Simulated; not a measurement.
# FH8NSi3: molecular dynamics, part 2 of 2

Aim: follow the molecule's vibrations and see whether its bonds hold. The start is relaxed first. Runs: 199 steps of 0.5 fs under a Langevin thermostat at 500 K; 250 steps of 0.25 fs at constant energy, with velocities drawn for 300 K. SMILES of the start: N[SiH2][SiH](F)[SiH3].

RKS PBE0-D4/STO-3G.

**8. The output, continued: dynamics from the last frame of an earlier run**

The log, continued, cut to the lines that bear on the results:

```text
md step    73: t =    18.25 fs  T =   226.8 K  F+E_penalty+E_count = -27623.88983087 eV  E_kin = 0.322486 eV  conserved = -27623.56734457 eV  (12 SCF iters)
[...]
md step    97: t =    24.25 fs  T =   308.7 K  F+E_penalty+E_count = -27624.00628157 eV  E_kin = 0.438938 eV  conserved = -27623.56734317 eV  (12 SCF iters)
[...]
md step   121: t =    30.25 fs  T =   277.2 K  F+E_penalty+E_count = -27623.96139782 eV  E_kin = 0.394117 eV  conserved = -27623.56728102 eV  (13 SCF iters)
[...]
md step   145: t =    36.25 fs  T =   403.8 K  F+E_penalty+E_count = -27624.14150156 eV  E_kin = 0.574198 eV  conserved = -27623.56730372 eV  (13 SCF iters)
[...]
md step   169: t =    42.25 fs  T =   307.0 K  F+E_penalty+E_count = -27624.00401023 eV  E_kin = 0.436501 eV  conserved = -27623.56750934 eV  (13 SCF iters)
md step   170: t =    42.50 fs  T =   294.2 K  F+E_penalty+E_count = -27623.98568621 eV  E_kin = 0.418248 eV  conserved = -27623.56743783 eV  (13 SCF iters)
md step   171: t =    42.75 fs  T =   284.9 K  F+E_penalty+E_count = -27623.97239095 eV  E_kin = 0.405021 eV  conserved = -27623.56737021 eV  (13 SCF iters)
```

**9. The output, continued: dynamics from the last frame of an earlier run**

The log, continued, cut to the lines that bear on the results:

```text
md step   172: t =    43.00 fs  T =   279.8 K  F+E_penalty+E_count = -27623.96517612 eV  E_kin = 0.397862 eV  conserved = -27623.56731368 eV  (13 SCF iters)
[...]
md step   191: t =    47.75 fs  T =   448.3 K  F+E_penalty+E_count = -27624.20522431 eV  E_kin = 0.637468 eV  conserved = -27623.56775657 eV  (12 SCF iters)
[...]
md step   210: t =    52.50 fs  T =   560.0 K  F+E_penalty+E_count = -27624.36429106 eV  E_kin = 0.796312 eV  conserved = -27623.56797861 eV  (12 SCF iters)
[...]
md step   229: t =    57.25 fs  T =   382.9 K  F+E_penalty+E_count = -27624.11206001 eV  E_kin = 0.544478 eV  conserved = -27623.56758220 eV  (12 SCF iters)
[...]
md step   248: t =    62.00 fs  T =   387.3 K  F+E_penalty+E_count = -27624.11815645 eV  E_kin = 0.550705 eV  conserved = -27623.56745187 eV  (12 SCF iters)
[...]
Atom 5 at    -2.277402     2.013638    -0.201921 Å, force    -0.424885     0.123372    -0.899507 eV/Å
Atom 6 at    -1.481339     2.930447     0.873045 Å, force    -0.205507    -0.272672     0.033944 eV/Å
Atom 7 at    -1.494337    -0.556497     1.255630 Å, force    -0.765051    -0.667022    -0.394977 eV/Å
Atom 8 at    -0.490831     0.952451     2.418747 Å, force     1.089067     0.329798     0.714393 eV/Å
Atom 9 at     1.768747     1.442731    -0.697630 Å, force    -0.358609    -0.247013     0.498271 eV/Å
Atom 10 at     2.961484    -1.571596    -0.878252 Å, force     2.003740    -0.015688    -0.591002 eV/Å
Atom 11 at     0.955069    -2.537965    -1.311356 Å, force    -0.532444    -0.703863    -0.904111 eV/Å
Atom 12 at     1.550454    -2.129377     0.738155 Å, force    -0.054094    -0.910296     2.682480 eV/Å
Dipole moment:     0.310441     0.064392    -0.094562 e Å
Checks for a lower state left out: stability, starts, cluster_reference, orbital_swaps, neighbouring_geometries, increment
```

Wall time 14 min (1 thread of an x86-64 CPU, shared host); peak memory 0.13 GiB.

**10. What the atoms did**

The trajectory, every 18 steps (energies from step 0):

| time (fs) | T (K) | potential energy change (meV/atom) | total energy change (meV/atom) |
| --- | --- | --- | --- |
| 0.0 | 300 | 0.0 | 0.00 |
| 4.5 | 280 | 2.3 | 0.03 |
| 9.0 | 557 | -28.2 | -0.06 |
| 13.5 | 460 | -17.5 | -0.05 |
| 18.0 | 216 | 9.2 | 0.03 |
| 22.5 | 384 | -9.2 | -0.02 |
| 27.0 | 463 | -17.9 | -0.04 |
| 31.5 | 341 | -4.4 | 0.02 |
| 36.0 | 411 | -12.1 | 0.03 |
| 40.5 | 436 | -14.9 | -0.01 |
| 45.0 | 408 | -11.9 | -0.01 |
| 49.5 | 449 | -16.3 | 0.01 |
| 54.0 | 462 | -17.8 | -0.01 |
| 58.5 | 462 | -17.7 | -0.04 |
| 62.5 | 430 | -14.2 | 0.00 |

time (fs), T (K) and a bar:
```
      0.0        300 ##
      2.8        392 ###########
      5.5        303 ##
      8.2        552 ###########################
     10.8        368 #########
     13.5        460 ##################
     16.2        289 #
     19.0        283 
     21.8        441 ################
     24.5        323 ####
     27.2        456 #################
     30.0        280 
     32.5        454 #################
     35.2        462 ##################
     38.0        484 ####################
     40.8        418 ##############
     43.5        285 
     46.2        504 ######################
     49.0        419 ##############
     51.8        584 ##############################
     54.2        443 ################
     57.0        368 #########
     59.8        445 ################
     62.5        430 ###############
```

**11. Snapshots as a file**

Positions (Å) and forces (eV/Å):

```xyz
13
time_fs=7.8 T=518 dE=-0.3100
N    -2.148    1.964    1.203    1.070    0.871    0.745
Si   -0.860    0.765    0.962    0.317   -0.845    1.018
Si    0.684    0.439   -0.716   -0.905   -0.369   -0.215
F     0.173    0.568   -2.304    0.079    0.121    0.529
Si    1.580   -1.613   -0.406    1.087   -1.781   -0.163
H    -2.774    1.984    0.396   -0.937   -0.058   -1.045
H    -1.837    2.976    1.288    0.152   -0.805   -0.093
H    -1.626   -0.493    1.172    0.685    0.669   -0.275
H     0.094    0.917    2.093   -0.827   -0.042   -0.528
H     1.754    1.369   -0.505    0.304    0.455   -0.069
H     3.047   -1.617   -0.644   -0.915    0.283    0.286
H     1.135   -2.634   -1.400   -0.043    0.871    0.795
H     1.405   -2.217    0.947   -0.066    0.629   -0.985
13
time_fs=15.5 T=373 dE=-0.1045
N    -2.165    1.951    1.175    1.062    0.685    0.524
Si   -0.856    0.778    0.964    0.351   -0.647   -0.920
Si    0.655    0.454   -0.704    1.086   -0.442    0.931
F     0.178    0.556   -2.253   -0.621    0.211   -1.123
Si    1.592   -1.641   -0.426    1.442    1.124    2.411
H    -2.720    2.135    0.316   -0.161   -0.056   -0.574
H    -1.581    2.826    1.283   -0.829    0.331    0.015
H    -1.453   -0.522    1.007   -0.179   -0.361    0.608
H     0.066    1.098    2.019   -0.190   -0.291    0.561
H     1.771    1.395   -0.575   -0.285   -0.048    0.046
H     3.052   -1.534   -0.695   -1.006   -0.064    0.312
H     1.133   -2.515   -1.415   -0.690   -1.056   -0.659
H     1.452   -2.191    1.011    0.021    0.613   -2.133
13
time_fs=23.5 T=306 dE=-0.0082
N    -2.162    1.965    1.142   -0.223    0.584   -1.079
Si   -0.845    0.775    0.955   -0.138   -0.295    0.640
Si    0.644    0.456   -0.675    1.743   -0.583    0.082
F     0.164    0.551   -2.232   -0.746    0.152   -0.898
Si    1.612   -1.650   -0.442   -2.634    2.249   -3.625
H    -2.600    2.182    0.196    0.007   -0.309    0.399
H    -1.650    2.874    1.313   -0.145   -0.046    0.158
H    -1.323   -0.570    1.128   -0.560   -0.055    0.196
H    -0.109    1.100    2.139    0.509   -0.166    0.244
H     1.710    1.462   -0.610   -0.175   -0.188    0.236
H     2.948   -1.472   -0.667    2.338   -0.101   -0.508
H     0.970   -2.567   -1.389    0.523    0.327    0.269
H     1.424   -2.147    0.765   -0.500   -1.568    3.887
13
time_fs=31.2 T=318 dE=-0.0257
N    -2.156    1.994    1.084   -0.464   -1.136   -1.778
Si   -0.837    0.762    0.966   -1.003   -0.360    3.156
Si    0.664    0.446   -0.647    0.207   -0.696   -1.428
F     0.130    0.550   -2.236   -0.102    0.122    0.639
Si    1.612   -1.630   -0.468    0.741   -1.364    1.804
H    -2.557    2.143    0.097    0.327    0.208    1.207
H    -1.826    2.932    1.393    0.463    0.276   -0.196
H    -1.441   -0.544    1.333    0.057    0.749   -0.803
H    -0.126    0.986    2.251    0.056    0.114   -1.044
H     1.635    1.493   -0.519    0.499    0.260    0.091
H     3.119   -1.567   -0.730   -1.899   -0.209    0.268
H     0.953   -2.614   -1.364    0.570    0.796    0.307
H     1.372   -2.267    0.949    0.547    1.241   -2.223
13
time_fs=39.0 T=508 dE=-0.2967
N    -2.143    1.997    1.003   -0.326   -0.237   -1.032
Si   -0.848    0.750    1.019   -0.717    0.721   -1.190
Si    0.693    0.427   -0.643   -0.482    0.792   -0.814
F     0.093    0.554   -2.224    0.373    0.177    1.053
Si    1.612   -1.613   -0.480    0.692    0.679    1.365
H    -2.580    2.229    0.051    0.761   -0.612    0.993
H    -1.838    2.917    1.354    0.480    0.630    0.192
H    -1.639   -0.407    1.229   -0.041   -0.959    0.118
H     0.020    0.962    2.123    0.081    0.228    0.851
H     1.674    1.508   -0.403   -0.247   -0.522   -0.372
H     2.993   -1.745   -0.779    0.779    0.396   -0.045
H     1.054   -2.487   -1.387   -1.202   -1.219   -1.131
H     1.457   -2.131    0.856   -0.151   -0.074    0.013
13
time_fs=47.0 T=495 dE=-0.2774
N    -2.111    2.001    0.931   -0.326   -0.400   -0.472
Si   -0.873    0.742    1.065    0.577   -0.653   -1.785
Si    0.709    0.417   -0.656   -1.216    0.487    0.771
F     0.064    0.564   -2.181    0.084    0.246    0.071
Si    1.623   -1.601   -0.488   -1.011   -0.745   -2.638
H    -2.482    2.170   -0.050    0.510   -0.209    0.820
H    -1.727    2.898    1.252    0.199    0.993    0.002
H    -1.685   -0.475    1.124    0.561    0.144    0.433
H     0.024    1.014    2.179   -0.700   -0.149    0.248
H     1.735    1.411   -0.451    0.162    0.287   -0.219
H     3.000   -1.709   -0.803    0.748    0.142   -0.157
H     0.904   -2.482   -1.487    0.708    0.711    1.269
H     1.463   -2.060    0.804   -0.296   -0.855    1.656
13
time_fs=54.8 T=405 dE=-0.1489
N    -2.071    2.017    0.880   -0.754   -0.342   -0.746
Si   -0.885    0.727    1.075    1.572   -0.653    0.423
Si    0.704    0.421   -0.654   -0.136    0.468    1.580
F     0.037    0.580   -2.137   -0.570    0.191   -0.792
Si    1.631   -1.602   -0.509    0.841   -1.192    2.521
H    -2.297    2.057   -0.143   -0.388    0.121    0.003
H    -1.645    2.949    1.041    0.433    0.350    0.257
H    -1.518   -0.586    1.228   -0.173    0.551   -0.174
H    -0.291    1.005    2.398    0.032   -0.175   -0.784
H     1.793    1.385   -0.618   -0.147    0.181    0.176
H     3.118   -1.567   -0.845   -1.800   -0.330    0.296
H     0.827   -2.471   -1.335    0.428   -0.201   -0.262
H     1.406   -2.176    0.949    0.661    1.031   -2.496
13
time_fs=62.5 T=430 dE=-0.1852
N    -2.049    2.038    0.807    0.434   -0.155    0.533
Si   -0.869    0.702    1.083    0.197    0.709   -0.807
Si    0.696    0.434   -0.622    0.363    0.283    0.338
F    -0.005    0.602   -2.113   -0.455   -0.003   -0.091
Si    1.638   -1.613   -0.511   -1.291    1.529   -1.112
H    -2.277    2.014   -0.202   -0.425    0.123   -0.899
H    -1.481    2.930    0.873   -0.205   -0.273    0.034
H    -1.494   -0.556    1.256   -0.765   -0.667   -0.395
H    -0.491    0.953    2.419    1.089    0.330    0.714
H     1.769    1.443   -0.698   -0.359   -0.247    0.498
H     2.962   -1.572   -0.878    2.004   -0.016   -0.591
H     0.955   -2.538   -1.311   -0.532   -0.704   -0.904
H     1.550   -2.129    0.738   -0.054   -0.910    2.683
```

Reading of run 2. The temperature starts at 300 K and averages 438 K in the second half, where it ranges from 280 to 585 K; the start was no minimum (force components up to 2.7 eV/Å), and the potential energy that it sheds (15 meV/atom) turns into motion, which in so few atoms is no thermal temperature. The total energy strays from its start by at most 0.06 meV/atom, 0.1 % of the mean kinetic energy, so a step of 0.25 fs is short enough over this time. The bonds all hold.

**12. What came out**

This closing draws on all 2 parts.

```
                                 quantity                                    value
                  relaxation of the start                  7 moves, 0.768 eV lower
                            run 1: length                      199 steps of 0.5 fs
  run 1: temperature, first and last step                            462 and 480 K
          run 1: temperature, second half            mean 458 K, from 320 to 630 K
     run 1: potential energy, second half  +43 meV/atom from this run's first step
            run 1: bonds formed or broken                                        0
                            run 2: length                     250 steps of 0.25 fs
  run 2: temperature, first and last step                            300 and 430 K
          run 2: temperature, second half            mean 438 K, from 280 to 585 K
     run 2: potential energy, second half  -15 meV/atom from this run's first step
run 2: largest change of the total energy                            0.06 meV/atom
            run 2: bonds formed or broken                                        0
```

In words: Mean temperatures of the second halves: 458 K, 438 K. No bond formed or broke in any run. Averages from a run of 62 fs with 13 atoms are rough. The nuclei move classically, without zero-point motion, which matters most for hydrogen. In so small a basis the energies are only a sketch.
